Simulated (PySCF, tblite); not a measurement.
**C4H14B2GeO2: geometry, infrared bands and NMR shifts**

Wanted: the infrared bands and NMR shifts of C4H14B2GeO2 (`BOB(C)[O][GeH2][CH](C)C`), by calculation.

Programs: tblite 0.8.0 and PySCF 2.14.0, with density-fitted response routines of our own. Each step states its level of theory. These are calculated values for one molecule in the gas phase, unless marked as measured. Atoms count from 0, in the outputs and in this text.

### Step 1. The starting structure

23 atoms, charge 0, multiplicity 1; geometry from: force field or distance geometry start.

Bonds of the start (Å): B0–O1 1.45, O1–B2 1.47, B2–C3 1.59, B2–O4 1.46, O4–Ge5 1.79, Ge5–C6 1.96, C6–C7 1.52, C6–C8 1.54, B0–H9 1.17, B0–H10 1.19, C3–H11 1.12, C3–H12 1.11, C3–H13 1.12, Ge5–H14 1.55, Ge5–H15 1.54, C6–H16 1.12, C7–H17 1.12, C7–H18 1.11, C7–H19 1.11, C8–H20 1.11, C8–H21 1.10, C8–H22 1.11.

### Step 2. Geometry optimisation with GFN2-xTB

Job settings and geometry (Å):

```
{"job": {"kind": "relax", "xc": "GFN2-xTB", "basis": "xTB"}, "charge": 0, "multiplicity": 1}
B     -2.506700     1.989500    -0.737200
O     -1.658600     1.218400     0.144600
B     -1.816100    -0.190100    -0.240400
C     -2.900900    -1.091200     0.488000
O     -0.992600    -0.753800    -1.299800
Ge     0.486500    -1.356400    -0.500800
C      1.622300     0.147600     0.045100
C      1.891400     1.065700    -1.140900
C      2.934900    -0.383400     0.639100
H     -2.086500     2.428100    -1.741500
H     -3.629800     2.238100    -0.420600
H     -2.663300    -1.149200     1.580200
H     -3.917400    -0.663400     0.372300
H     -2.877000    -2.124300     0.069100
H      0.123200    -2.206400     0.742800
H      1.281000    -2.236500    -1.484000
H      1.083000     0.723200     0.834700
H      0.923500     1.447700    -1.541900
H      2.509600     1.928000    -0.827700
H      2.415000     0.510200    -1.947800
H      3.560100     0.473300     0.981900
H      3.490100    -0.967100    -0.117200
H      2.723700    -1.021000     1.526900
```

On the command line:

```
OMP_NUM_THREADS=1 python probes_run.py task.json out
```

The driver reads the jobs from task.json and runs them one after another.

The program printed:

```text
step      E/eV     max force
  0    -770.51293    3.595
  1    -770.90254    2.420
  2    -771.11913    1.495
  3    -771.17850    0.873
  4    -771.25034    0.618
  5    -771.28043    0.557
  6    -771.35981    0.532
  7    -771.40107    0.510
  8    -771.44257    0.509
  9    -771.47886    0.579
 10    -771.52782    0.609
 11    -771.58312    0.622
 12    -771.63694    0.615
 13    -771.67583    0.476
 14    -771.70943    0.445
 15    -771.75041    0.415
 16    -771.79490    0.587
 17    -771.83636    0.521
 18    -771.86849    0.497
 19    -771.88385    0.900
 20    -771.91165    0.402
 21    -771.92652    0.268
 22    -771.93966    0.265
 23    -771.94560    0.265
 24    -771.95322    0.197
 25    -771.95821    0.173
 26    -771.96335    0.183
 27    -771.96914    0.252
 28    -771.97666    0.299
 29    -771.98437    0.247
 30    -771.99256    0.206
 31    -772.00182    0.278
 32    -772.01526    0.345
 33    -772.03295    0.496
 34    -772.05610    0.517
 35    -772.07757    0.333
 36    -772.09222    0.266
 37    -772.10350    0.303
 38    -772.11565    0.284
 39    -772.12630    0.284
 40    -772.13794    0.232
 41    -772.14706    0.251
 42    -772.15556    0.203
 43    -772.15954    0.160
 44    -772.16250    0.140
 45    -772.16518    0.131
 46    -772.16827    0.127
 47    -772.17040    0.126
 48    -772.17285    0.130
 49    -772.17522    0.145
 50    -772.17820    0.163
 51    -772.18232    0.206
 52    -772.18807    0.245
 53    -772.19506    0.233
 54    -772.20144    0.178
 55    -772.20717    0.160
 56    -772.21317    0.242
 57    -772.22129    0.332
 58    -772.22838    0.367
 59    -772.24138    0.229
 60    -772.25674    0.331
 61    -772.26905    0.356
 62    -772.27895    0.381
 63    -772.29075    0.283
 64    -772.30181    0.310
 65    -772.30950    0.205
 66    -772.31956    0.302
 67    -772.32900    0.313
 68    -772.34016    0.213
 69    -772.34493    0.157
 70    -772.34829    0.131
 71    -772.35064    0.158
 72    -772.35361    0.092
 73    -772.35692    0.093
 74    -772.35983    0.099
 75    -772.36160    0.088
 76    -772.36335    0.080
 77    -772.36525    0.091
 78    -772.36738    0.098
 79    -772.36926    0.074
 80    -772.37077    0.080
 81    -772.37219    0.076
 82    -772.37390    0.090
 83    -772.37583    0.089
 84    -772.37748    0.082
 85    -772.37853    0.083
 86    -772.37932    0.074
 87    -772.38024    0.064
 88    -772.38156    0.102
 89    -772.38297    0.104
 90    -772.38407    0.080
 91    -772.38513    0.064
 92    -772.38632    0.072
 93    -772.38750    0.093
 94    -772.38841    0.075
 95    -772.38904    0.082
 96    -772.38962    0.051
 97    -772.39025    0.075
 98    -772.39095    0.087
 99    -772.39162    0.063
100    -772.39214    0.058
101    -772.39256    0.054
102    -772.39313    0.069
103    -772.39383    0.070
104    -772.39473    0.073
105    -772.39576    0.064
106    -772.39703    0.079
107    -772.39867    0.086
108    -772.40075    0.096
109    -772.40280    0.102
110    -772.40438    0.083
111    -772.40547    0.083
112    -772.40641    0.068
113    -772.40742    0.080
114    -772.40879    0.088
115    -772.40990    0.089
116    -772.41103    0.111
117    -772.41247    0.099
118    -772.41371    0.066
119    -772.41440    0.058
120    -772.41480    0.038
121    -772.41511    0.037
122    -772.41543    0.035
123    -772.41575    0.036
124    -772.41603    0.031
125    -772.41638    0.042
126    -772.41680    0.047
127    -772.41728    0.048
128    -772.41775    0.049
129    -772.41821    0.053
130    -772.41869    0.054
131    -772.41923    0.053
132    -772.41982    0.050
133    -772.42040    0.049
134    -772.42094    0.046
135    -772.42145    0.044
136    -772.42195    0.047
137    -772.42251    0.051
138    -772.42319    0.053
139    -772.42400    0.072
140    -772.42493    0.078
141    -772.42593    0.084
142    -772.42683    0.080
143    -772.42752    0.056
144    -772.42801    0.038
145    -772.42836    0.033
146    -772.42861    0.027
147    -772.42879    0.034
148    -772.42896    0.031
149    -772.42913    0.034
150    -772.42931    0.029
151    -772.42948    0.030
152    -772.42959    0.031
153    -772.42968    0.018
154    -772.42974    0.018
155    -772.42979    0.014
156    -772.42983    0.016
157    -772.42987    0.018
158    -772.42993    0.021
159    -772.42999    0.025
160    -772.43006    0.021
161    -772.43012    0.015
162    -772.43017    0.016
163    -772.43024    0.019
164    -772.43030    0.025
165    -772.43036    0.022
166    -772.43042    0.013
167    -772.43047    0.013
168    -772.43051    0.012
169    -772.43054    0.011
170    -772.43056    0.009
```


Along the way: (not every step is listed)

```csv
step,energy from step 0 (eV),largest force (eV/Å)
0,0.0000,3.5951
1,-0.3896,2.4201
2,-0.6062,1.4955
3,-0.6656,0.8726
4,-0.7374,0.6180
5,-0.7675,0.5570
6,-0.8469,0.5318
7,-0.8881,0.5098
8,-0.9296,0.5094
23,-1.4327,0.2650
38,-1.6027,0.2835
53,-1.6821,0.2326
68,-1.8272,0.2126
83,-1.8629,0.0890
98,-1.8780,0.0874
113,-1.8945,0.0798
128,-1.9048,0.0486
143,-1.9146,0.0559
158,-1.9170,0.0212
165,-1.9174,0.0221
166,-1.9175,0.0132
167,-1.9175,0.0131
168,-1.9176,0.0116
169,-1.9176,0.0114
170,-1.9176,0.0093
```

Close pairs (by a distance rule), those that changed most:

```csv
bond,before (Å),after (Å),change (Å)
B0–O1,1.446,1.299,-0.147
O1–B2,1.469,1.325,-0.144
B2–O4,1.455,1.352,-0.103
Ge5–C6,1.962,2.013,+0.051
O4–Ge5,1.786,1.747,-0.039
Ge5–H14,1.550,1.516,-0.033
C3–H11,1.119,1.087,-0.032
C3–H13,1.115,1.086,-0.029
```

The final coordinates are the input of the step that follows.

### Step 3. Infrared spectrum with GFN2-xTB

Job settings and geometry (Å):

```
{"job": {"kind": "ir", "xc": "GFN2-xTB", "basis": "xTB"}, "charge": 0, "multiplicity": 1}
B     -1.840419     1.945413    -0.810259
O     -1.967638     0.713201    -0.419054
B     -2.094151    -0.563597    -0.087970
C     -3.525161    -1.136103     0.349377
O     -1.032886    -1.401209    -0.083095
Ge     0.690298    -1.501987    -0.350979
C      1.687400     0.180179     0.127559
C      1.684931     1.157296    -1.042165
C      3.109834    -0.136892     0.573979
H     -1.990800     2.219416    -1.951844
H     -1.579394     2.786832    -0.020751
H     -3.619584    -1.122085     1.432675
H     -4.339184    -0.543156    -0.057870
H     -3.651953    -2.165933     0.030284
H      1.015995    -2.693225     0.529105
H      0.836872    -1.910413    -1.808035
H      1.152637     0.638730     0.966971
H      0.664762     1.401975    -1.338034
H      2.191609     2.082801    -0.769916
H      2.201374     0.725365    -1.898936
H      3.625064     0.772320     0.880783
H      3.671401    -0.591026    -0.240049
H      3.104242    -0.830919     1.412920
```

The program printed:

```text
mode    cm-1     km/mol
  1     -19.6      0.25
  2      14.4      0.08
  3      26.0      0.12
  4      73.1      0.69
  5      75.6      0.67
  6      83.2      0.60
  7     108.0      1.82
  8     136.4      2.73
  9     205.4      0.63
 10     217.1      0.16
 11     220.2      1.25
 12     248.0      7.30
 13     272.2      8.65
 14     326.7      0.25
 15     378.8     11.90
 16     432.0     10.42
 17     442.9     44.46
 18     459.4     66.03
 19     488.2     20.14
 20     535.6     44.09
 21     624.5     26.89
 22     690.3    269.37
 23     753.8     39.04
 24     800.0    241.79
 25     871.9     75.70
 26     886.1      2.53
 27     891.5    135.93
 28     926.1      6.44
 29     940.2      5.37
 30     956.3     50.98
 31     987.5      0.46
 32    1029.6     20.64
 33    1087.9    152.14
 34    1133.5      1.50
 35    1167.5      1.31
 36    1201.8    550.67
 37    1240.3      7.79
 38    1259.8    173.21
 39    1294.7      0.02
 40    1374.3     22.05
 41    1406.8      2.86
 42    1418.8      1.86
 43    1487.0      0.08
 44    1488.5      2.37
 45    1491.5     12.51
 46    1495.6      2.51
 47    1497.9      2.49
 48    1503.0      5.48
 49    1549.4    528.21
 50    1832.0    301.20
 51    1907.1    568.65
 52    2505.3    205.12
 53    2511.2    187.63
 54    2905.0     44.77
 55    3001.3     27.64
 56    3003.7     27.86
 57    3009.5     34.26
 58    3011.8     42.96
 59    3014.0     47.78
 60    3023.9     29.38
 61    3030.3     26.56
 62    3046.1     30.28
 63    3057.3     23.69
```

Which atoms move in the most intense modes:

```csv
cm⁻¹,km/mol,atoms
690,269.4,"H14 52 %, H15 26 %"
800,241.8,"H14 49 %, H15 48 %"
1202,550.7,"B2 45 %, O4 21 %, H10 13 %, H9 13 %"
1549,528.2,"O1 56 %, B0 29 %, B2 13 %"
1832,301.2,"H15 71 %, H14 28 %"
1907,568.6,"H14 71 %, H15 27 %"
2505,205.1,H9 91 %
2511,187.6,H10 92 %
```

### Step 4. Nuclear shieldings: PBE0/pcSseg-1

Settings changed since step 3:

```diff
@@ -1,2 +1,2 @@
-{"job": {"kind": "ir", "xc": "GFN2-xTB", "basis": "xTB"}, "charge": 0, "multiplicity": 1}
+{"job": {"kind": "nmr", "xc": "PBE0", "basis": "pcSseg-1"}, "charge": 0, "multiplicity": 1}
 B     -1.840419     1.945413    -0.810259
```

Level: GIAO PBE0/pcSseg-1 NMR shielding, non-relativistic, gas phase.

The program printed:

```text
coarse grid: 83464 points
cycle   1  E = -2436.9797915970  dE =  2.410e-01  |g| = 1.291e+00  |ddm| = 4.159e+00
cycle   2  E = -2436.6935770070  dE =  2.862e-01  |g| = 1.768e+00  |ddm| = 1.879e+00
cycle   3  E = -2437.1886119054  dE = -4.950e-01  |g| = 2.552e-01  |ddm| = 1.347e+00
cycle   4  E = -2437.1997813193  dE = -1.117e-02  |g| = 8.284e-02  |ddm| = 2.104e-01
cycle   5  E = -2437.2007813424  dE = -1.000e-03  |g| = 2.528e-02  |ddm| = 6.753e-02
cycle   6  E = -2437.2009046218  dE = -1.233e-04  |g| = 6.092e-03  |ddm| = 1.889e-02
cycle   7  E = -2437.2009099763  dE = -5.355e-06  |g| = 2.015e-03  |ddm| = 4.720e-03
final grid: 177912 points
cycle   8  E = -2437.2009455573  dE =  5.176e-07  |g| = 2.743e-03  |ddm| = 3.862e-03
cycle   9  E = -2437.2009439512  dE =  1.606e-06  |g| = 4.096e-03  |ddm| = 4.315e-03
cycle  10  E = -2437.2009469747  dE = -3.024e-06  |g| = 3.809e-04  |ddm| = 2.531e-03
cycle  11  E = -2437.2009470044  dE = -2.971e-08  |g| = 5.718e-05  |ddm| = 2.692e-04
cycle  12  E = -2437.2009470050  dE = -6.135e-10  |g| = 7.394e-06  |ddm| = 4.392e-05
converged SCF energy = -2437.2009470050

GIAO shielding tensors (ppm)
atom      isotropic    diamagn.    paramagn.     s11        s22        s33       span
  0 B       60.268     197.509    -137.241     13.293     54.999    112.510     99.217
  1 O       49.648     393.152    -343.504    -58.886      4.132    203.698    262.584
  2 B       75.835     196.717    -120.882     50.926     83.993     92.586     41.659
  3 C      184.509     251.995     -67.486    173.893    182.147    197.487     23.593
  4 O      221.462     405.361    -183.899    155.806    189.681    318.899    163.093
  5 Ge    1342.369    2757.524   -1415.155   1232.648   1325.625   1468.833    236.185
  6 C      159.897     250.903     -91.006    147.425    160.726    171.538     24.113
  7 C      163.063     250.090     -87.027    150.201    155.638    183.350     33.150
  8 C      167.006     245.943     -78.937    151.279    162.339    187.402     36.123
  9 H       26.224      30.927      -4.703     25.194     25.692     27.787      2.592
 10 H       26.310      32.456      -6.146     25.262     25.791     27.876      2.614
 11 H       31.152      30.229       0.922     27.398     28.952     37.105      9.707
 12 H       31.659      28.368       3.290     27.178     29.558     38.240     11.062
 13 H       31.276      29.453       1.823     26.668     30.021     37.140     10.473
 14 H       26.483      30.564      -4.081     19.119     22.991     37.340     18.221
 15 H       26.528      30.870      -4.342     20.361     22.479     36.745     16.383
 16 H       30.009      36.043      -6.034     26.632     28.929     34.468      7.836
 17 H       30.203      34.610      -4.408     24.039     29.998     36.571     12.532
 18 H       30.329      31.481      -1.152     26.231     27.414     37.342     11.111
 19 H       30.544      32.234      -1.691     26.966     28.619     36.046      9.079
 20 H       30.451      28.880       1.571     25.994     27.624     37.735     11.741
 21 H       30.887      29.610       1.277     26.780     29.015     36.865     10.085
 22 H       30.272      29.640       0.631     24.832     28.653     37.329     12.498
```

Run time: 69 s. Hardware: 1 thread of Arm Neoverse V2, shared host; peak memory 1.2 GiB.

Shifts follow as δ = σ(reference) − σ, with reference shieldings (ppm) from runs at the same level and on the same kind of geometry: ¹H TMS 31.72, ¹³C TMS 186.9, ¹⁷O H2O 336.1, ¹¹B BF3·OEt2 100.1, ⁷³Ge GeMe4 1331. The references are single molecules in the gas phase, so shifts against H2O, NH3, PH3, H3PO4 or CFCl3 are not on the usual liquid scales and can be off by tens of ppm. Atoms listed in one row are averaged.

```csv
atoms,environment,σ (ppm),δ (ppm)
C6,sp3 CH bonded to Ge,159.9,27.0
"C7, C8",methyl carbon,165.0,21.9
C3,methyl carbon bonded to B,184.5,2.4
"H9, H10",hydrogen on a boron bonded to O,26.27,5.45
"H14, H15","hydrogen on a germanium bonded to C, O",26.51,5.21
H16,hydrogen on an sp3 CH bonded to Ge,30.01,1.71
"H17, H18, H19, H20, H21, H22",hydrogen on a methyl carbon,30.45,1.27
"H11, H12, H13",hydrogen on a methyl carbon bonded to B,31.36,0.35
B0,"boron bonded to O, 2 H",60.3,39.8
B2,"boron bonded to C, 2 O",75.8,24.2
O1,oxygen bonded to 2 B,49.6,286.4
O4,"oxygen bonded to B, Ge",221.5,114.6
Ge5,"germanium bonded to C, O, 2 H",1342,-11
```

The run also stored atomic charges by several schemes (e):

```csv
atoms,Mulliken,IAO,Hirshfeld,ESP fit
B0,0.23,0.15,0.18,0.39
O1,-0.36,-0.35,-0.17,-0.33
B2,0.59,0.51,0.27,0.70
C3,-0.53,-0.60,-0.21,-0.76
O4,-0.70,-0.60,-0.28,-0.48
Ge5,0.74,0.84,0.43,0.31
C6,-0.62,-0.32,-0.09,0.32
"C7, C8",-0.22,-0.41,-0.12,-0.48
```

Mayer bond orders: B0–O1 1.23, O1–B2 1.03, B2–C3 1.01, B2–O4 1.20, O4–Ge5 0.71, Ge5–C6 0.90, C6–C7 1.01, C6–C8 1.01.

### Step 5. Outcome

```
                                                               quantity                             value
                              strongest single infrared mode (GFN2-xTB)             1907 cm⁻¹, 569 km/mol
                                           zero-point energy (GFN2-xTB)                    110.2 kcal/mol
¹³C shifts against TMS (PBE0/pcSseg-1, means over atoms taken as alike)               27.0, 21.9, 2.4 ppm
 ¹H shifts against TMS (PBE0/pcSseg-1, means over atoms taken as alike)  5.45, 5.21, 1.71, 1.27, 0.35 ppm
                            ¹¹B shifts against BF3·OEt2 (PBE0/pcSseg-1)                    39.8, 24.2 ppm
                                 ¹⁷O shifts against H2O (PBE0/pcSseg-1)                  286.4, 114.6 ppm
                              ⁷³Ge shifts against GeMe4 (PBE0/pcSseg-1)                           -11 ppm
```

The optimisation took 170 steps and gained 1.918 eV; among the close pairs (by a distance rule), B0–O1 changed most, from 1.446 to 1.299 Å. The lowest mode is slightly imaginary (20i cm⁻¹), a soft motion within the noise of the Hessian, so the minimum is not strictly shown. The strongest single mode, at 1907 cm⁻¹, moves mainly H14. Unscaled tight-binding wavenumbers are off by several per cent, some by more. Its intensities can rank the bands wrongly. At PBE0/pcSseg-1: The widest tensor belongs to O1: span 263 ppm, with a paramagnetic part of -344 ppm. Spin-orbit coupling is left out, which matters for shieldings and couplings at and beside the heavy atoms.
